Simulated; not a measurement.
# Sr2H6Os: a trial structure relaxed, part 2 of 3

Where does Sr2H6Os go from the start given, Li2ZrF6 type (P-31m, No. 162)?

DFT PBE, scalar-relativistic, plane waves, PAW. Earlier steps stand in the parts before.

## 3. Coarse relaxation

The input, input.yaml:

```yaml
crystal:
  lattice:
    - [5.1138683057, 0.0, 0.0]
    - [-2.5569341528, 4.4287398644, 0.0]
    - [0.0, 0.0, 4.7852648745]
  atoms:
    - { symbol: Sr, position: [0.3333333333, 0.6666666667, 0.5] }
    - { symbol: Sr, position: [0.6666666667, 0.3333333333, 0.5] }
    - { symbol: H, position: [0.333, 0.0, 0.24] }
    - { symbol: H, position: [0.0, 0.333, 0.24] }
    - { symbol: H, position: [0.667, 0.667, 0.24] }
    - { symbol: H, position: [0.0, 0.667, 0.76] }
    - { symbol: H, position: [0.667, 0.0, 0.76] }
    - { symbol: H, position: [0.333, 0.333, 0.76] }
    - { symbol: Os, position: [0.0, 0.0, 0.0] }
basis:
  ecutwfc: 420
kpoints:
  mp_grid: { grid: [6, 6, 4] }
hamiltonian:
  xc: pbe
scf:
  occupations: { method: gaussian, width: 0.1 }
  lower_state_search: "off"
output:
  forces: true
  stress: true
  eigenvalues: true
relax:
  adjacent_minimum: "off"
  f_tol: 0.04
  max_steps: 70
  cell: { stress_tol: 0.4 }
```

Launch:

```console
$ dft run input.yaml --threads 1 --pin off --max-ram 2560MiB --backend cpu --events-out ev --progress --plain --runs-dir out
```

The program printed:

```text
Warning: RAYON_NUM_THREADS=1 ignored (pool sized by the plan → 1); use --threads N
Engine: dft, aarch64-unknown-linux-gnu
Pseudopotentials: kind: paw
Pseudopotential: Sr, paw, valence charge 10, recommended cutoff 420 eV (normal), Sr.paw
Pseudopotential: H, paw, valence charge 1, recommended cutoff 420 eV (normal), H.paw
Pseudopotential: Os, paw, valence charge 16, recommended cutoff 420 eV (normal), Os.paw
Functional definition: PBE
  parameter kappa = 0.804
  parameter beta = 0.06672455060314922
  exchange = pbe_x(kappa = kappa, mu = beta*pi^2/3)
  correlation = pbe_c(beta = beta)
Crystal: 9 atoms, lattice volume = 108.377 Å³
Basis set: ecut = 420 eV, 2097 PW (Γ), exchange–correlation on 72×72×64 points (8 copies of the dense FFT grid, shifted against one another)
Bands: 30, of which v1, the nominal top of the filled ones, is band 21 counted from 1 (20 counted from 0)
Symmetry: 12 space group operations
Space group: P-31m (ITA 162), of the structure as read, at distance tolerance 4.8e-5 Å
k-points: 24 of 144
Non-local potential: Sr, projectors of the file, l = 0: 3, l = 1: 2, l = 2: 2
Non-local potential: H, projectors of the file, l = 0: 2, l = 1: 1
Non-local potential: Os, projectors of the file, l = 0: 3, l = 1: 2, l = 2: 2, l = 3: 1
PAW form: soft (Blöchl's): semilocal exchange-correlation on the pseudo side does not see the compensation charge
PAW one-centre angular grid: Sr, 110 points (default); XC on 64 Gauss nodes
PAW one-centre angular grid: H, 110 points (default); XC on 64 Gauss nodes
PAW one-centre angular grid: Os, 590 points (default); XC on 64 Gauss nodes
Initial density: superposition of atomic densities (neutral atoms: chi_scale 0, normalization atom), corrected by the library's trained network
Initial wavefunctions: pseudopotential atomic-orbital guess
Functional: x = pbe(κ = 0.804, μ = 0.2195149727645171), c = pbe(β = 0.06672455060314922)
SCF iter   1: F=—  HF=-18564.784073 eV  |F-HF|=—  |Δ(HF+E_count)|=         —  Δρ=5.18e-3  dr2=3.55e-2  ethr=1.77e-3  ⟨swp⟩=9.2  Hψ=4385  notcnv=0  defer=1
preconditioner: auto → Resta (q_TF=auto, 2.330 Å⁻¹)  ε∞=3.6  [insulator: Δε(μ)=1.261 eV  Ē_g=12.119 eV  σ=0.100 eV  W_gap=1.00  n_scr=20 (ndim 8)  ℏωp=19.5 eV  f_vac=0.004  D(μ)=0.00/eV (n_scr^D=0)  ε∞_Penn≈3.6]
SCF iter   2: F=—  HF=-18564.784155 eV  |F-HF|=—  |Δ(HF+E_count)|=   8.14e-5  Δρ=2.56e-3  dr2=4.37e-3  ethr=8.45e-5  ⟨swp⟩=1.2  Hψ=951  notcnv=0  defer=1
SCF iter   3: F=—  HF=-18564.784792 eV  |F-HF|=—  |Δ(HF+E_count)|=   6.37e-4  Δρ=5.96e-4  dr2=3.81e-4  ethr=1.04e-5  ⟨swp⟩=2.2  Hψ=927  notcnv=0  defer=1
SCF iter   4: F=—  HF=-18564.784914 eV  |F-HF|=—  |Δ(HF+E_count)|=   1.22e-4  Δρ=1.05e-4  dr2=1.28e-5  ethr=9.06e-7  ⟨swp⟩=2.0  Hψ=855  notcnv=0  defer=1
SCF iter   5: F=—  HF=-18564.784903 eV  |F-HF|=—  |Δ(HF+E_count)|=   1.07e-5  Δρ=2.83e-5  dr2=1.59e-6  ethr=3.04e-8  ⟨swp⟩=2.0  Hψ=910  notcnv=0  defer=1
SCF iter   6: F=—  HF=-18564.784904 eV  |F-HF|=—  |Δ(HF+E_count)|=   5.62e-7  Δρ=8.43e-6  dr2=1.92e-7  ethr=3.79e-9  ⟨swp⟩=2.0  Hψ=841  notcnv=0  defer=1
SCF iter   7: F=-18564.784904 eV  HF=-18564.784904 eV  |F-HF|=8.51e-10  |Δ(HF+E_count)|=   9.14e-9  Δρ=1.13e-6  dr2=1.95e-9  ethr=2.38e-10  ⟨swp⟩=10.0  Hψ=3383  notcnv=0
SCF 1 converged in 7 iterations: F = -18564.784904 eV  dr2 = 1.95e-9
relax step   1: F+E_penalty+E_count = -18564.78490404 eV  Δ(F+E_penalty+E_count) = +0.000e0 eV  max|allowed force component| = 2.531e0 eV/Å  Δτ_max = 0.0000 Å  P = +2.505 GPa  Ω = 108.377 Å³  (7 SCF iters, dr2 threshold 1.00e-7 eV, accepted)
Crystal: 9 atoms, lattice volume = 109.726 Å³
Basis set: ecut = 420 eV, 2121 PW (Γ), exchange–correlation on 72×72×64 points (8 copies of the dense FFT grid, shifted against one another)
Initial density: handed on by an earlier stage of this run
Initial wavefunctions: those handed on with the density
SCF iter   1: F=—  HF=-18568.470123 eV  |F-HF|=—  |Δ(HF+E_count)|=         —  Δρ=2.94e-2  dr2=2.17e0  ethr=3.10e-3  ⟨swp⟩=8.0  Hψ=3531  notcnv=0  defer=1
preconditioner: auto → Resta (q_TF=auto, 2.325 Å⁻¹)  ε∞=3.4  [insulator: Δε(μ)=2.066 eV  Ē_g=12.560 eV  σ=0.100 eV  W_gap=1.00  n_scr=20 (ndim 8)  ℏωp=19.4 eV  f_vac=0.002  D(μ)=0.00/eV (n_scr^D=0)  ε∞_Penn≈3.4]
SCF iter   2: F=—  HF=-18568.135918 eV  |F-HF|=—  |Δ(HF+E_count)|=   3.34e-1  Δρ=1.29e-2  dr2=3.52e-1  ethr=3.10e-3  ⟨swp⟩=2.4  Hψ=982  notcnv=0  defer=36
SCF iter   3: F=—  HF=-18568.066157 eV  |F-HF|=—  |Δ(HF+E_count)|=   6.98e-2  Δρ=1.82e-3  dr2=4.12e-3  ethr=8.38e-4  ⟨swp⟩=2.7  Hψ=1047  notcnv=0  defer=66
SCF iter   4: F=—  HF=-18568.065858 eV  |F-HF|=—  |Δ(HF+E_count)|=   2.99e-4  Δρ=3.72e-4  dr2=2.26e-4  ethr=9.81e-6  ⟨swp⟩=2.2  Hψ=882  notcnv=0  defer=63
SCF iter   5: F=—  HF=-18568.065817 eV  |F-HF|=—  |Δ(HF+E_count)|=   4.06e-5  Δρ=8.34e-5  dr2=9.79e-6  ethr=5.38e-7  ⟨swp⟩=2.3  Hψ=971  notcnv=0  defer=63
SCF iter   6: F=-18568.065821 eV  HF=-18568.065821 eV  |F-HF|=6.57e-8  |Δ(HF+E_count)|=   4.04e-6  Δρ=1.14e-5  dr2=1.54e-7  ethr=2.14e-9  ⟨swp⟩=12.7  Hψ=3872  notcnv=0
SCF 2 converged in 6 iterations: F = -18568.065821 eV  dr2 = 1.54e-7
relax step   2: F+E_penalty+E_count = -18568.06582103 eV  Δ(F+E_penalty+E_count) = -3.281e0 eV  max|allowed force component| = 1.498e0 eV/Å  Δτ_max = 0.1959 Å  P = -1.292 GPa  Ω = 109.726 Å³  energy of the carried Pulay correction = -9.766e-4 eV  (6 SCF iters, dr2 threshold 9.00e-7 eV, accepted)
Crystal: 9 atoms, lattice volume = 106.640 Å³
iter 1 solved again at ethr=3.08e-3 eV; its pass at ethr=3.10e-3 eV (dr2=1.29e0 eV) is discarded
SCF iter   1: F=—  HF=-18569.546438 eV  |F-HF|=—  |Δ(HF+E_count)|=         —  Δρ=2.41e-2  dr2=1.29e0  ethr=3.08e-3  ⟨swp⟩=1.0  Hψ=4488  notcnv=0
preconditioner: auto → Resta (q_TF=auto, 2.336 Å⁻¹)  ε∞=3.3  [insulator: Δε(μ)=1.823 eV  Ē_g=12.895 eV  σ=0.100 eV  W_gap=1.00  n_scr=20 (ndim 8)  ℏωp=19.7 eV  f_vac=0.000  D(μ)=0.00/eV (n_scr^D=0)  ε∞_Penn≈3.3]
SCF iter   2: F=—  HF=-18569.348739 eV  |F-HF|=—  |Δ(HF+E_count)|=   1.98e-1  Δρ=1.08e-2  dr2=1.95e-1  ethr=3.08e-3  ⟨swp⟩=2.1  Hψ=772  notcnv=0
SCF iter   3: F=—  HF=-18569.307485 eV  |F-HF|=—  |Δ(HF+E_count)|=   4.13e-2  Δρ=1.54e-3  dr2=1.83e-3  ethr=4.65e-4  ⟨swp⟩=2.0  Hψ=1021  notcnv=0  defer=43
SCF iter   4: F=—  HF=-18569.307261 eV  |F-HF|=—  |Δ(HF+E_count)|=   2.24e-4  Δρ=4.33e-4  dr2=3.08e-4  ethr=4.36e-6  ⟨swp⟩=2.0  Hψ=888  notcnv=0  defer=43
SCF iter   5: F=—  HF=-18569.307225 eV  |F-HF|=—  |Δ(HF+E_count)|=   3.59e-5  Δρ=9.39e-5  dr2=1.14e-5  ethr=7.34e-7  ⟨swp⟩=2.0  Hψ=853  notcnv=0  defer=43
SCF iter   6: F=—  HF=-18569.307229 eV  |F-HF|=—  |Δ(HF+E_count)|=   4.13e-6  Δρ=2.22e-5  dr2=9.65e-7  ethr=2.14e-9  ⟨swp⟩=11.6  Hψ=3942  notcnv=0
SCF iter   7: F=-18569.307229 eV  HF=-18569.307229 eV  |F-HF|=8.97e-9  |Δ(HF+E_count)|=   2.61e-7  Δρ=5.60e-6  dr2=5.85e-8  ethr=2.14e-9  ⟨swp⟩=5.5  Hψ=2729  notcnv=0
SCF 3 converged in 7 iterations: F = -18569.307229 eV  dr2 = 5.85e-8
relax step   3: F+E_penalty+E_count = -18569.30722913 eV  Δ(F+E_penalty+E_count) = -1.241e0 eV  max|allowed force component| = 7.380e-2 eV/Å  Δτ_max = 0.1564 Å  P = +3.649 GPa  Ω = 106.640 Å³  energy of the carried Pulay correction = +1.275e-3 eV  (7 SCF iters, dr2 threshold 9.00e-7 eV, accepted)
Crystal: 9 atoms, lattice volume = 110.115 Å³
Basis set: ecut = 420 eV, 2145 PW (Γ), exchange–correlation on 72×72×64 points (8 copies of the dense FFT grid, shifted against one another)
iter 1 solved again at ethr=1.02e-4 eV; its pass at ethr=3.10e-3 eV (dr2=4.27e-2 eV) is discarded
SCF iter   1: F=—  HF=-18569.597725 eV  |F-HF|=—  |Δ(HF+E_count)|=         —  Δρ=6.84e-3  dr2=4.44e-2  ethr=1.02e-4  ⟨swp⟩=1.0  Hψ=4584  notcnv=0
preconditioner: auto → Resta (q_TF=auto, 2.323 Å⁻¹)  ε∞=3.4  [insulator: Δε(μ)=0.912 eV  Ē_g=12.592 eV  σ=0.100 eV  W_gap=1.00  n_scr=26 (ndim 8)  ℏωp=19.4 eV  f_vac=0.000  D(μ)=0.00/eV (n_scr^D=0)  ε∞_Penn≈3.4]
SCF iter   2: F=—  HF=-18569.594727 eV  |F-HF|=—  |Δ(HF+E_count)|=   3.00e-3  Δρ=3.37e-3  dr2=7.91e-3  ethr=1.02e-4  ⟨swp⟩=1.5  Hψ=749  notcnv=0
SCF iter   3: F=—  HF=-18569.594741 eV  |F-HF|=—  |Δ(HF+E_count)|=   1.32e-5  Δρ=6.25e-4  dr2=4.00e-4  ethr=1.88e-5  ⟨swp⟩=2.5  Hψ=988  notcnv=0
SCF iter   4: F=—  HF=-18569.594771 eV  |F-HF|=—  |Δ(HF+E_count)|=   3.01e-5  Δρ=1.07e-4  dr2=1.05e-5  ethr=9.52e-7  ⟨swp⟩=2.0  Hψ=929  notcnv=0
iter 5 did not close the SCF: its close was put off for the readings that it lacked (scf_convergence_deferred on its scf_iter line)
SCF iter   5: F=-18569.594778 eV  HF=-18569.594778 eV  |F-HF|=6.07e-8  |Δ(HF+E_count)|=   7.25e-6  Δρ=2.20e-5  dr2=4.14e-7  ethr=2.50e-8  ⟨swp⟩=2.0  Hψ=1118  notcnv=0
SCF iter   6: F=-18569.594778 eV  HF=-18569.594778 eV  |F-HF|=6.95e-10  |Δ(HF+E_count)|=   1.36e-7  Δρ=4.58e-6  dr2=1.64e-8  ethr=9.85e-10  ⟨swp⟩=4.4  Hψ=3206  notcnv=0
SCF 4 converged in 6 iterations: F = -18569.594778 eV  dr2 = 1.64e-8
relax step   4: F+E_penalty+E_count = -18569.59477820 eV  Δ(F+E_penalty+E_count) = -2.875e-1 eV  max|allowed force component| = 6.228e-2 eV/Å  Δτ_max = 0.0422 Å  P = +0.719 GPa  Ω = 110.115 Å³  energy of the carried Pulay correction = -1.256e-3 eV  (6 SCF iters, dr2 threshold 9.00e-7 eV, accepted)
Crystal: 9 atoms, lattice volume = 111.435 Å³
Basis set: ecut = 420 eV, 2205 PW (Γ), exchange–correlation on 72×72×64 points (8 copies of the dense FFT grid, shifted against one another)
iter 1 solved again at ethr=5.31e-5 eV; its pass at ethr=3.10e-3 eV (dr2=2.23e-2 eV) is discarded
SCF iter   1: F=—  HF=-18569.606407 eV  |F-HF|=—  |Δ(HF+E_count)|=         —  Δρ=3.37e-3  dr2=2.37e-2  ethr=5.31e-5  ⟨swp⟩=1.2  Hψ=3819  notcnv=0
preconditioner: auto → Resta (q_TF=auto, 2.319 Å⁻¹)  ε∞=3.4  [insulator: Δε(μ)=0.856 eV  Ē_g=12.554 eV  σ=0.100 eV  W_gap=1.00  n_scr=26 (ndim 8)  ℏωp=19.3 eV  f_vac=0.001  D(μ)=0.00/eV (n_scr^D=0)  ε∞_Penn≈3.4]
SCF iter   2: F=—  HF=-18569.603527 eV  |F-HF|=—  |Δ(HF+E_count)|=   2.88e-3  Δρ=1.43e-3  dr2=3.06e-3  ethr=5.31e-5  ⟨swp⟩=1.2  Hψ=726  notcnv=0
SCF iter   3: F=—  HF=-18569.603035 eV  |F-HF|=—  |Δ(HF+E_count)|=   4.92e-4  Δρ=2.86e-4  dr2=6.60e-5  ethr=7.29e-6  ⟨swp⟩=1.6  Hψ=750  notcnv=0
SCF iter   4: F=—  HF=-18569.603021 eV  |F-HF|=—  |Δ(HF+E_count)|=   1.39e-5  Δρ=5.72e-5  dr2=7.23e-6  ethr=1.57e-7  ⟨swp⟩=2.0  Hψ=919  notcnv=0
iter 5 did not close the SCF: its close was put off for the readings that it lacked (scf_convergence_deferred on its scf_iter line)
SCF iter   5: F=-18569.603021 eV  HF=-18569.603021 eV  |F-HF|=4.88e-8  |Δ(HF+E_count)|=   2.36e-7  Δρ=1.48e-5  dr2=3.93e-7  ethr=1.72e-8  ⟨swp⟩=2.0  Hψ=781  notcnv=0
SCF iter   6: F=-18569.603021 eV  HF=-18569.603021 eV  |F-HF|=3.09e-9  |Δ(HF+E_count)|=   1.30e-7  Δρ=2.74e-6  dr2=1.52e-8  ethr=9.37e-10  ⟨swp⟩=4.1  Hψ=2971  notcnv=0
SCF 5 converged in 6 iterations: F = -18569.603021 eV  dr2 = 1.52e-8
relax step   5: F+E_penalty+E_count = -18569.60302100 eV  Δ(F+E_penalty+E_count) = -8.243e-3 eV  max|allowed force component| = 3.406e-2 eV/Å  Δτ_max = 0.0234 Å  P = +0.275 GPa  Ω = 111.435 Å³  energy of the carried Pulay correction = -2.196e-3 eV  (6 SCF iters, dr2 threshold 9.00e-7 eV, accepted)
Basis set: ecut = 420 eV, 2205 PW (Γ), exchange–correlation on 80×80×60 points (8 copies of the dense FFT grid, shifted against one another)
Initial wavefunctions: pseudopotential atomic-orbital guess (no wavefunctions were taken with the density)
iter 1 solved again at ethr=6.83e-6 eV; its pass at ethr=3.10e-3 eV (dr2=2.87e-3 eV) is discarded
SCF iter   1: F=—  HF=-18569.609134 eV  |F-HF|=—  |Δ(HF+E_count)|=         —  Δρ=6.71e-4  dr2=2.97e-5  ethr=6.83e-6  ⟨swp⟩=2.8  Hψ=5810  notcnv=0
eigensolver tolerance schedule: the retry pair's looser diagonalisation over-reported the residual by 95.55 of it (diagonalisation noise at 0.27 of the residual, at the tolerance the schedule requests for it); recorded, not acted on — ethr = c·dr2/N_el stays at c = 1.0e-1
preconditioner: auto → Resta (q_TF=auto, 2.319 Å⁻¹)  ε∞=3.4  [insulator: Δε(μ)=0.769 eV  Ē_g=12.542 eV  σ=0.100 eV  W_gap=1.00  n_scr=26 (ndim 8)  ℏωp=19.3 eV  f_vac=0.001  D(μ)=0.00/eV (n_scr^D=0)  ε∞_Penn≈3.4]
SCF iter   2: F=—  HF=-18569.611944 eV  |F-HF|=—  |Δ(HF+E_count)|=   2.81e-3  Δρ=3.44e-4  dr2=7.42e-6  ethr=7.07e-8  ⟨swp⟩=2.1  Hψ=1129  notcnv=0
SCF iter   3: F=—  HF=-18569.612901 eV  |F-HF|=—  |Δ(HF+E_count)|=   9.58e-4  Δρ=2.76e-5  dr2=1.22e-7  ethr=1.77e-8  ⟨swp⟩=2.0  Hψ=943  notcnv=0
SCF iter   4: F=—  HF=-18569.612909 eV  |F-HF|=—  |Δ(HF+E_count)|=   7.23e-6  Δρ=2.56e-6  dr2=4.88e-9  ethr=2.90e-10  ⟨swp⟩=2.0  Hψ=961  notcnv=0
iter 5 did not close the SCF: its close was put off for the readings that it lacked (scf_convergence_deferred on its scf_iter line)
SCF iter   5: F=-18569.612909 eV  HF=-18569.612909 eV  |F-HF|=4.00e-11  |Δ(HF+E_count)|=   2.81e-8  Δρ=4.40e-7  dr2=5.37e-10  ethr=1.16e-11  ⟨swp⟩=2.1  Hψ=1032  notcnv=0
SCF iter   6: F=-18569.612909 eV  HF=-18569.612909 eV  |F-HF|=4.37e-11  |Δ(HF+E_count)|=  1.86e-10  Δρ=2.11e-7  dr2=1.33e-10  ethr=1.28e-12  ⟨swp⟩=3.5  Hψ=2558  notcnv=0
SCF 6 converged in 6 iterations: F = -18569.612909 eV  dr2 = 1.33e-10
relax step   6: F+E_penalty+E_count = -18569.61290860 eV  Δ(F+E_penalty+E_count) = -9.888e-3 eV  max|allowed force component| = 3.396e-2 eV/Å  Δτ_max = 0.0000 Å  P = +0.353 GPa  Ω = 111.435 Å³  stress off target by 3.59e-1 GPa  SCF on the basis re-selected at this cell (its energy is not comparable with the rows above)  (6 SCF iters)
basis re-selected at this cell: Δ(F+E_penalty+E_count) = -9.888e-3 eV, ΔP = +0.078 GPa vs the last step (what re-selecting the basis moved, of the pressure what is left beyond the Pulay correction that the steps carried, after the strain that the cell walked since its last selection, with what the two solves' SCF thresholds leave and, on support functions, any second-order correction that the steps lacked; it is no measure of the basis error at this ecutwfc). The dense FFT grid was sized anew with the basis: this SCF ran on 40×40×30 points, the steps before it on 36×36×32, so part of this shift can come from that change (see relax.cell in the input reference). This SCF's stress stands 3.59e-1 GPa from its target on what of the cell is left free (relax.cell.stress_tol is 4.00e-1 GPa) and its largest allowed force component is 3.40e-2 eV/Å (relax.f_tol is 4.00e-2 eV/Å): within both
SCF converged after 6 iterations
Free energy (F): -18569.612909 eV
Harris-Foulkes:  -18569.612909 eV  (|F-HF|=4.37e-11)
Internal energy: -18569.612909 eV  (E = F + TS)
E sigma→0 (E₀):  -18569.612909 eV
Fermi energy:    8.899595 eV
--- Per-component energies (eV) ---
  E_band       = -509.458638
  E_kinetic    = 1137.080478
  E_local      = -3240.902894  (includes V_loc(G=0)·N_el)
  E_nonlocal   = 410.060050
  E_hartree    = 1079.583839
  E_xc         = -669.009340
  E_vxc        = -680.097314  (∫ρ·V_xc dr)
  E_paw        = -14404.202257  (= ΣΔE_a)
  E_vpaw       = -294.760048  (= ΣTr[D̂ρ^β])
  E_aug_tail   = -0.007142  (compensation charges beyond the density's cutoff)
  E_ewald      = -2882.215643
  E_smearing   = -0.000000  (= −TS)
  E_closure    = 0.000000  (closes the sum)
  Σ components = -18569.612909   (vs F -18569.612909, Δ=0.00e0)
--- Forces (eV/Å), atoms counted from 1 ---
  atom   1  Sr    -0.00000000     0.00000000    -0.00000000
  atom   2  Sr     0.00000000    -0.00000000     0.00000000
  atom   3  H      0.02532148    -0.00000000     0.03395980
  atom   4  H     -0.01266074     0.02192905     0.03395980
  atom   5  H     -0.01266074    -0.02192905     0.03395980
  atom   6  H      0.01266074    -0.02192905    -0.03395980
  atom   7  H     -0.02532148     0.00000000    -0.03395980
  atom   8  H      0.01266074     0.02192905    -0.03395980
  atom   9  Os    -0.00000000     0.00000000     0.00000000
  max |Σ_I F_I| component: 1.04e-17 eV/Å
--- Stress (GPa, compression-positive) ---
        0.350193      -0.000000       0.000000
       -0.000000       0.350193       0.000000
        0.000000       0.000000       0.358775
  P = ⅓ Tr σ = 0.3531 GPa (3.531 kbar)
--- Band table (eV; the first three rows and the last of 24) ---
  k-point 0: bands = ["-76.5528", "-36.1319", "-36.1319", "-35.8094", "-27.8858", "-27.6465", "-10.3579", "-10.3579", "-9.8142", "-9.5282", "-9.4774", "-9.4774", "0.5023", "3.3857", "3.3857", "4.6497", "4.6497", "6.8272", "6.9136", "7.4249", "7.4249", "10.2028", "10.7399", "10.7399", "10.7872", "10.8612", "10.8612", "11.1972", "13.3042", "13.3042"]
  k-point 1: bands = ["-76.5528", "-36.1318", "-36.1318", "-35.8105", "-27.8829", "-27.6442", "-10.3483", "-10.3483", "-9.8874", "-9.5746", "-9.4729", "-9.4729", "1.0350", "3.0538", "3.0538", "5.0998", "5.0998", "5.1522", "7.1448", "7.1448", "7.9010", "10.4333", "10.4333", "10.8835", "11.2200", "11.2200", "11.8393", "12.1295", "12.2068", "12.2068"]
  k-point 2: bands = ["-76.5528", "-36.1316", "-36.1316", "-35.8117", "-27.8800", "-27.6419", "-10.3387", "-10.3387", "-9.9588", "-9.6205", "-9.4684", "-9.4684", "1.9368", "2.8215", "2.8215", "3.7274", "5.4804", "5.4804", "6.8699", "6.8699", "8.4651", "10.2255", "10.2255", "11.5511", "11.5511", "11.6401", "11.6401", "12.2680", "13.1145", "14.2686"]
  k-point 23: bands = ["-76.5528", "-36.1318", "-36.1318", "-35.8105", "-27.7651", "-27.7651", "-10.4936", "-9.9228", "-9.9228", "-9.7283", "-9.7283", "-9.3100", "1.8225", "3.0156", "3.0156", "4.5725", "4.5725", "4.6613", "7.3191", "7.3191", "8.0498", "9.7142", "9.7142", "10.4929", "11.4839", "11.4839", "12.2089", "12.2089", "12.3064", "13.9420"]
--- Relaxed structure (5 steps of the walk, 5 accepted, 1 SCFs on fresh bases) ---
  F+E_penalty+E_count = -18569.61290860 eV   max|allowed force component| = 3.396e-2 eV/Å   (the final SCF, on the basis selected at the relaxed cell)
  cell:  # Å, volume = 111.4350 Å³
    - [5.513628546798885, -3.1124006028859696e-11, -1.3771673780919079e-33]
    - [-2.7568142733724876, 4.774942388574472, -6.903162051398925e-29]
    - [-2.7062169230428282e-33, -7.458436933884057e-29, 4.232686032612103]
  atoms:
    - { symbol: Sr, position: [0.33333333333333326, 0.6666666666666666, 0.5] }
    - { symbol: Sr, position: [0.6666666666666667, 0.3333333333333333, 0.5] }
    - { symbol: H, position: [0.2674412421181859, 3.105120111651794e-18, 0.20925285582536624] }
    - { symbol: H, position: [5.551115123125947e-17, 0.26744124211818593, 0.20925285582536624] }
    - { symbol: H, position: [0.732558757881814, 0.7325587578818139, 0.20925285582536624] }
    - { symbol: H, position: [1.1102230246252184e-16, 0.732558757881814, 0.7907471441746337] }
    - { symbol: H, position: [0.7325587578818138, -5.7164324792901804e-18, 0.7907471441746337] }
    - { symbol: H, position: [0.2674412421181859, 0.26744124211818593, 0.7907471441746337] }
    - { symbol: Os, position: [-9.166654235119885e-19, -1.3056561829505286e-18, 2.3764778791854524e-18] }
```

Run time: 30 s. Hardware: 1 thread of Arm Neoverse V1, shared host; peak memory 0.39 GiB.

Relaxation path:

```
step  energy from step 1 (eV/cell)  largest force component (eV/Å)  pressure (GPa)  volume (Å³)
   1                        0.0000                          2.5309            2.51       108.38
   2                       -3.2809                          1.4983           -1.29       109.73
   3                       -4.5223                          0.0738            3.65       106.64
   4                       -4.8099                          0.0623            0.72       110.12
   5                       -4.8181                          0.0341            0.28       111.44
   6                       -4.8280                          0.0340            0.35       111.44
```

Step 1 is the start. Step 6 repeats the geometry before it on a plane-wave basis chosen anew for that cell, so its energy need not be comparable with the rows above.

|  | before | after | change |
| --- | --- | --- | --- |
| a (Å) | 5.114 | 5.514 | +7.8 % |
| b (Å) | 5.114 | 5.514 | +7.8 % |
| c (Å) | 4.785 | 4.233 | -11.5 % |
| volume (Å³/atom) | 12.04 | 12.38 | +2.8 % |
| shortest distance (Å) | 2.054 | 1.720 | -16.3 % |
| space group (0.01 Å) | P-31m | P-31m | same |

Forces and stress were held to the start's 12 operations: a distortion of lower symmetry was not tested.

(Continued in part 3 of 3.)
